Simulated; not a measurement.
# K2Mn: a trial structure relaxed, part 3 of 4

Where does K2Mn go from the start given, cubic Laves (C15) type (Fd-3m, No. 227)?

DFT PBE, scalar-relativistic, plane waves, PAW. The steps go on from the part before.

**4. Relaxing cell and atoms**

File input.yaml:

```yaml
crystal:
  lattice:
    - [0.0, 5.2590124325, 5.2590124325]
    - [5.2590124325, 0.0, 5.2590124325]
    - [5.2590124325, 5.2590124325, 0.0]
  atoms:
    - { symbol: K, position: [0.125, 0.125, 0.125] }
    - { symbol: K, position: [0.625, 0.125, 0.125] }
    - { symbol: K, position: [0.125, 0.125, 0.625] }
    - { symbol: K, position: [0.125, 0.625, 0.125] }
    - { symbol: Mn, position: [0.5, 0.5, 0.5], spin: 5.16 }
    - { symbol: Mn, position: [0.75, 0.75, 0.75], spin: 5.16 }
basis:
  ecutwfc: 420
kpoints:
  mp_grid: { grid: [6, 6, 6] }
hamiltonian:
  xc: pbe
scf:
  occupations: { method: gaussian, width: 0.1 }
output:
  forces: true
  stress: true
  eigenvalues: true
  populations: true
magnetization:
  spin_polarized: true
relax:
  adjacent_minimum: "off"
  f_tol: 0.01
  max_steps: 80
  cell: { stress_tol: 0.05 }
```

The run is started by

```
$ dft run input.yaml --threads 1 --pin off --max-ram 2560MiB --backend cpu --events-out ev --progress --plain --runs-dir out
```

The program printed:

```text
Warning: where an SCF of this run starts from atoms to list the orders of its open shells, Mn (sites 4, 5, from 0) starts with 5.00 μB on its 3d shell, in the place of the 5.16 μB that the deck gives it: its open shells can hold no more by Hund's first rule. To start from spheres of the given moment, type scf.initial_density.shell_occupations: []
Warning: RAYON_NUM_THREADS=1 ignored (pool sized by the plan → 1); use --threads N
Engine: dft, aarch64-unknown-linux-gnu
Pseudopotentials: kind: paw
Pseudopotential: K, paw, valence charge 9, recommended cutoff 420 eV (normal), K.paw
Pseudopotential: Mn, paw, valence charge 15, recommended cutoff 420 eV (normal), Mn.paw
Functional definition: PBE
  parameter kappa = 0.804
  parameter beta = 0.06672455060314922
  exchange = pbe_x(kappa = kappa, mu = beta*pi^2/3)
  correlation = pbe_c(beta = beta)
Crystal: 6 atoms, lattice volume = 290.899 Å³
Basis set: ecut = 420 eV, 5769 PW (Γ), exchange–correlation on 100×100×100 points (8 copies of the dense FFT grid, shifted against one another)
Bands: 46, of which v1, the nominal top of the filled ones, is band 33 counted from 1 (32 counted from 0)
Symmetry: 48 space group operations
Space group: Fd-3m (ITA 227), of the structure as read, at distance tolerance 6.6e-5 Å
Magnetic group: BNS 227.128 (UNI 1630), of the structure as read, at distance tolerance 6.6e-5 Å
k-points: 16 of 216
Non-local potential: K, projectors of the file, l = 0: 3, l = 1: 2, l = 2: 2
Non-local potential: Mn, projectors of the file, l = 0: 3, l = 1: 2, l = 2: 3, l = 3: 1
PAW form: soft (Blöchl's): semilocal exchange-correlation on the pseudo side does not see the compensation charge
PAW one-centre angular grid: K, 110 points (default); XC on 64 Gauss nodes
PAW one-centre angular grid: Mn, 590 points (default); XC on 64 Gauss nodes
Initial density: superposition of atomic densities (chi_scale 0.1, normalization cell, long waves kept (reshape's long-wave potential 0.01 eV rms))
Starting moments: Σ|m| = 10.32 μB on 2 of 6 sites
Initial wavefunctions: pseudopotential atomic-orbital guess
Functional: x = pbe(κ = 0.804, μ = 0.2195149727645171), c = pbe(β = 0.06672455060314922)
iter 1 solved again at ethr=2.54e-3 eV; its pass at ethr=3.10e-3 eV (dr2=1.68e0 eV) is discarded
SCF iter   1: F=—  HF=-13942.694154 eV  |F-HF|=—  |Δ(HF+E_count)|=         —  Δρ=6.87e-3 (↑6.87e-3 ↓6.54e-3)  dr2=1.81e0  dr2_m=8.62e-3  M=9.936 μB ∫|m|=10.227 μB  β_m=0.30  ethr=2.54e-3  ⟨swp⟩=1.0  Hψ=7992  notcnv=0
Mixer restart at iter 1: flushing history
preconditioner: auto → Kerker (q_TF=auto, 2.131 Å⁻¹)  [metal: Δε(μ)=0.015 eV  Ē_g=3.782 eV  σ=0.100 eV  W_gap=0.08  n_scr=58 (ndim 8)  ℏωp=9.2 eV  f_vac=0.000  D(μ)=5.75/eV (n_scr^D=26)]
spin=Collinear: Kerker preconditioning applied to the charge; magnetization (m = ρ↑ − ρ↓) channel mixes plain (no charge-response kernel on spin).
SCF iter   2: F=—  HF=-13942.526857 eV  |F-HF|=—  |Δ(HF+E_count)|=   1.67e-1  Δρ=4.93e-3 (↑4.65e-3 ↓4.93e-3)  dr2=9.36e-1  dr2_m=3.50e-3  M=9.817 μB ∫|m|=10.209 μB  β_m=0.60  ethr=2.54e-3  ⟨swp⟩=1.9  Hψ=1771  notcnv=0  defer=1
SCF iter   3: F=—  HF=-13942.452351 eV  |F-HF|=—  |Δ(HF+E_count)|=   7.45e-2  Δρ=3.32e-3 (↑2.87e-3 ↓3.32e-3)  dr2=5.67e-2  dr2_m=2.22e-2  M=9.519 μB ∫|m|=10.083 μB  β_m=0.63  ethr=1.42e-3  ⟨swp⟩=3.5  Hψ=2492  notcnv=0  defer=42
SCF iter   4: F=—  HF=-13942.491820 eV  |F-HF|=—  |Δ(HF+E_count)|=         —  Δρ=4.76e-3 (↑1.43e-3 ↓4.76e-3)  dr2=4.85e-2  dr2_m=2.34e-2  M=9.312 μB ∫|m|=9.940 μB  β_m=0.63  ethr=8.59e-5  ⟨swp⟩=2.0  Hψ=1748  notcnv=0  defer=46
Mixer restart at iter 4: flushing history
SCF iter   5: F=—  HF=-13942.518608 eV  |F-HF|=—  |Δ(HF+E_count)|=   2.68e-2  Δρ=2.37e-3 (↑2.37e-3 ↓1.67e-3)  dr2=3.06e-3  dr2_m=9.80e-3  M=9.287 μB ∫|m|=9.943 μB  β_m=0.81  ethr=7.35e-5  ⟨swp⟩=2.0  Hψ=2407  notcnv=0  defer=58
SCF iter   6: F=—  HF=-13942.518994 eV  |F-HF|=—  |Δ(HF+E_count)|=   3.86e-4  Δρ=1.84e-3 (↑6.60e-4 ↓1.84e-3)  dr2=1.92e-2  dr2_m=1.11e-3  M=9.223 μB ∫|m|=9.909 μB  β_m=0.79  ethr=4.64e-6  ⟨swp⟩=2.0  Hψ=2937  notcnv=0  defer=73
SCF iter   7: F=—  HF=-13942.518464 eV  |F-HF|=—  |Δ(HF+E_count)|=   5.30e-4  Δρ=4.26e-4 (↑1.89e-4 ↓4.26e-4)  dr2=6.83e-4  dr2_m=6.58e-5  M=9.223 μB ∫|m|=9.939 μB  β_m=0.89  ethr=4.64e-6  ⟨swp⟩=2.0  Hψ=2780  notcnv=0  defer=64
SCF iter   8: F=—  HF=-13942.518953 eV  |F-HF|=—  |Δ(HF+E_count)|=   4.89e-4  Δρ=5.95e-5 (↑4.93e-5 ↓5.95e-5)  dr2=2.53e-5  dr2_m=4.43e-6  M=9.225 μB ∫|m|=9.946 μB  β_m=0.95  ethr=1.04e-6  ⟨swp⟩=2.0  Hψ=2184  notcnv=0  defer=68
SCF iter   9: F=—  HF=-13942.519036 eV  |F-HF|=—  |Δ(HF+E_count)|=   8.28e-5  Δρ=2.23e-5 (↑1.74e-5 ↓2.23e-5)  dr2=3.49e-6  dr2_m=6.56e-7  M=9.220 μB ∫|m|=9.951 μB  β_m=0.97  ethr=3.84e-8  ⟨swp⟩=2.6  Hψ=2230  notcnv=0  defer=68
SCF iter  10: F=—  HF=-13942.519053 eV  |F-HF|=—  |Δ(HF+E_count)|=   1.71e-5  Δρ=1.27e-5 (↑3.90e-6 ↓1.27e-5)  dr2=6.54e-7  dr2_m=1.16e-7  M=9.218 μB ∫|m|=9.953 μB  β_m=0.99  ethr=5.28e-9  ⟨swp⟩=3.0  Hψ=2311  notcnv=0  defer=68
SCF iter  11: F=—  HF=-13942.519054 eV  |F-HF|=—  |Δ(HF+E_count)|=   1.17e-6  Δρ=2.31e-6 (↑1.48e-6 ↓2.31e-6)  dr2=1.71e-8  dr2_m=6.01e-9  M=9.218 μB ∫|m|=9.954 μB  β_m=0.99  ethr=9.91e-10  ⟨swp⟩=2.1  Hψ=2171  notcnv=0  defer=69
SCF iter  12: F=-13942.519055 eV  HF=-13942.519055 eV  |F-HF|=3.95e-8  |Δ(HF+E_count)|=   1.15e-7  Δρ=3.07e-6 (↑7.37e-7 ↓3.07e-6)  dr2=5.17e-8  dr2_m=4.57e-9  M=9.218 μB ∫|m|=9.954 μB  ethr=2.60e-11  ⟨swp⟩=8.8  Hψ=6216  notcnv=0
SCF 1 converged in 12 iterations: F = -13942.519055 eV  dr2 = 5.17e-8
relax step   1: F+E_penalty+E_count = -13942.51905451 eV  Δ(F+E_penalty+E_count) = +0.000e0 eV  max|allowed force component| = 1.079e-17 eV/Å  Δτ_max = 0.0000 Å  P = +0.059 GPa  Ω = 290.899 Å³  (12 SCF iters, dr2 threshold 1.00e-7 eV, accepted)
[... 15 lines left out ...]
relax step   2: F+E_penalty+E_count = -13942.51920829 eV  Δ(F+E_penalty+E_count) = -1.538e-4 eV  max|allowed force component| = 4.086e-17 eV/Å  Δτ_max = 0.0000 Å  P = +0.052 GPa  Ω = 291.430 Å³  energy of the carried Pulay correction = -2.951e-5 eV  (7 SCF iters, dr2 threshold 8.75e-9 eV, accepted)
[... 13 lines left out ...]
relax step   3: F+E_penalty+E_count = -13942.51959056 eV  Δ(F+E_penalty+E_count) = -3.823e-4 eV  max|allowed force component| = 4.780e-17 eV/Å  Δτ_max = 0.0000 Å  P = +0.001 GPa  Ω = 295.044 Å³  energy of the carried Pulay correction = -2.292e-4 eV  (8 SCF iters, dr2 threshold 6.63e-9 eV, accepted)
[... 14 lines left out ...]
relax step   4: F+E_penalty+E_count = -13942.51981779 eV  Δ(F+E_penalty+E_count) = -2.272e-4 eV  max|allowed force component| = 5.513e-17 eV/Å  Δτ_max = 0.0000 Å  P = +0.000 GPa  Ω = 295.044 Å³  stress off target by 1.65e-4 GPa  SCF on the basis re-selected at this cell (its energy is not comparable with the rows above)  (8 SCF iters)
basis re-selected at this cell: Δ(F+E_penalty+E_count) = -2.272e-4 eV, ΔP = -0.000 GPa vs the last step (what re-selecting the basis moved, of the pressure what is left beyond the Pulay correction that the steps carried, after the strain that the cell walked since its last selection, with what the two solves' SCF thresholds leave and, on support functions, any second-order correction that the steps lacked; it is no measure of the basis error at this ecutwfc). This SCF's stress stands 1.65e-4 GPa from its target on what of the cell is left free (relax.cell.stress_tol is 5.00e-2 GPa) and its largest allowed force component is 5.51e-17 eV/Å (relax.f_tol is 1.00e-2 eV/Å): within both
SCF converged after 8 iterations
Magnetization: 9.2308 μB (37.6154 up, 28.3846 down)
Absolute magnetization: 9.9625 μB (∫|ρ↑−ρ↓|, with the PAW one-centre terms)
Spin contamination: 0.3935 ħ² per cell (⟨S²⟩ above its minimum at these occupations)
Per-site moments (μB) at R_I (Å): [(-0.022849516544588167, 1.5412079547918265), (-0.022849516544587462, 1.5412079547918265), (-0.022849516544588694, 1.5412079547918265), (-0.022849516544587542, 1.5412079547918265), (4.779498942955617, 1.807226520080205), (4.779498942955616, 1.8072265200802045)]
Free energy (F): -13942.519818 eV
Harris-Foulkes:  -13942.519818 eV  (|F-HF|=2.36e-11)
Internal energy: -13942.482959 eV  (E = F + TS)
E sigma→0 (E₀):  -13942.501389 eV
Entropy (-TS):   -0.036859 eV (-6.143 meV/atom)
Fermi energy:    3.391133 eV
--- Per-component energies (eV) ---
  E_band       = -1361.970695
  E_kinetic    = 1598.986164
  E_local      = -8806.919174  (includes V_loc(G=0)·N_el)
  E_nonlocal   = 561.435437
  E_hartree    = 3474.667985
  E_xc         = -751.640945
  E_vxc        = -928.569670  (∫ρ·V_xc dr)
  E_paw        = -5742.527616  (= ΣΔE_a)
  E_vpaw       = -736.239904  (= ΣTr[D̂ρ^β])
  E_aug_tail   = -0.000033  (compensation charges beyond the density's cutoff)
  E_ewald      = -4276.484777
  E_smearing   = -0.036859  (= −TS)
  E_closure    = -0.000000  (closes the sum)
  Σ components = -13942.519818   (vs F -13942.519818, Δ=0.00e0)
--- Forces (eV/Å), atoms counted from 1 ---
  atom   1  K      0.00000000    -0.00000000     0.00000000
  atom   2  K      0.00000000    -0.00000000     0.00000000
  atom   3  K      0.00000000    -0.00000000    -0.00000000
  atom   4  K      0.00000000    -0.00000000    -0.00000000
  atom   5  Mn    -0.00000000     0.00000000     0.00000000
  atom   6  Mn     0.00000000    -0.00000000     0.00000000
  max |Σ_I F_I| component: 8.10e-18 eV/Å
--- Stress (GPa, compression-positive) ---
        0.000165      -0.000000       0.000000
       -0.000000       0.000165      -0.000000
        0.000000      -0.000000       0.000165
  P = ⅓ Tr σ = 0.0002 GPa (0.002 kbar)
--- Band table (eV; the first three rows and the last of 32) ---
  k-point 0 ↑: bands = ["-79.1223", "-79.1223", "-47.8667", "-47.8667", "-47.8667", "-47.8666", "-47.8666", "-47.8666", "-28.7494", "-28.7000", "-28.7000", "-28.7000", "-12.6346", "-12.3375", "-12.3375", "-12.3375", "-12.2325", "-12.2325", "-12.0873", "-12.0873", "-12.0873", "-12.0698", "-12.0698", "-12.0698", "-0.2167", "-0.2003", "-0.2003", "-0.2003", "-0.1648", "-0.1648", "-0.1444", "-0.1444", "-0.1444", "-0.0957", "-0.0957", "2.3239", "3.1799", "3.8815", "3.8815", "3.8815", "4.6799", "4.6799", "4.6799", "5.1734", "5.1734", "5.1734"]
[... 3 lines left out ...]
--- Relaxed structure (3 steps of the walk, 3 accepted, 1 SCFs on fresh bases) ---
  F+E_penalty+E_count = -13942.51981779 eV   max|allowed force component| = 5.513e-17 eV/Å   (the final SCF, on the basis selected at the relaxed cell)
  cell:  # Å, volume = 295.0440 Å³
    - [-7.391026219786586e-34, 5.283871980857943, 5.283871980857943]
    - [5.283871980857943, -4.818709254546962e-34, 5.283871980857943]
    - [5.283871980857943, 5.283871980857943, -1.6487807842772984e-34]
  atoms:
    - { symbol: K, position: [0.12499999999999999, 0.12499999999999999, 0.12499999999999999] }
    - { symbol: K, position: [0.6249999999999999, 0.125, 0.125] }
    - { symbol: K, position: [0.12499999999999999, 0.12499999999999999, 0.6249999999999999] }
    - { symbol: K, position: [0.125, 0.6249999999999999, 0.125] }
    - { symbol: Mn, position: [0.49999999999999994, 0.49999999999999994, 0.49999999999999994] }
    - { symbol: Mn, position: [0.7499999999999998, 0.7499999999999998, 0.7499999999999998] }
--- Löwdin populations: 6 sites ---
  site symbol       q [e]    m [muB]
     0      K      8.9358    -0.0839
     1      K      8.9358    -0.0839
     2      K      8.9358    -0.0839
     3      K      8.9358    -0.0839
     4     Mn     14.8793     4.8050
     5     Mn     14.8793     4.8050
  spilling = 0.007552 (of n_electrons = 66.000000)
```

Wall time 2.4 min (1 thread of Arm Neoverse V1, shared host); peak memory 0.72 GiB.

The steps of the relaxation:

| step | E - E(step 1) (eV/cell) | largest force component (eV/Å) | pressure (GPa) | volume (Å³) |
| --- | --- | --- | --- | --- |
| 1 | 0.0000 | 0.0000 | 0.06 | 290.90 |
| 2 | -0.0002 | 0.0000 | 0.05 | 291.43 |
| 3 | -0.0005 | 0.0000 | 0.00 | 295.04 |
| 4 | -0.0008 | 0.0000 | 0.00 | 295.04 |

Step 1 is the start. Step 4 repeats the geometry before it on a plane-wave basis chosen anew for that cell, so its energy need not be comparable with the rows above.

Lengths and angles in the start's conventional setting:

|  | before | after | change |
| --- | --- | --- | --- |
| a (Å) | 10.518 | 10.568 | +0.5 % |
| b (Å) | 10.518 | 10.568 | +0.5 % |
| c (Å) | 10.518 | 10.568 | +0.5 % |
| volume (Å³/atom) | 48.48 | 49.17 | +1.4 % |
| shortest distance (Å) | 3.719 | 3.736 | +0.5 % |
| space group (0.01 Å) | Fd-3m | Fd-3m | same |

The run keeps the 48 symmetry operations of the start, so it could not have lowered the symmetry.

By site:

```tsv
atom	moment in the atom's sphere (μB)	Löwdin electrons
K1	-0.02	8.94
K2	-0.02	8.94
K3	-0.02	8.94
K4	-0.02	8.94
Mn5	4.78	14.88
Mn6	4.78	14.88
```

The Löwdin counts miss 0.50 of the 66 electrons, which the atomic orbitals do not span, so they are no charges.

(Continued in part 4 of 4.)
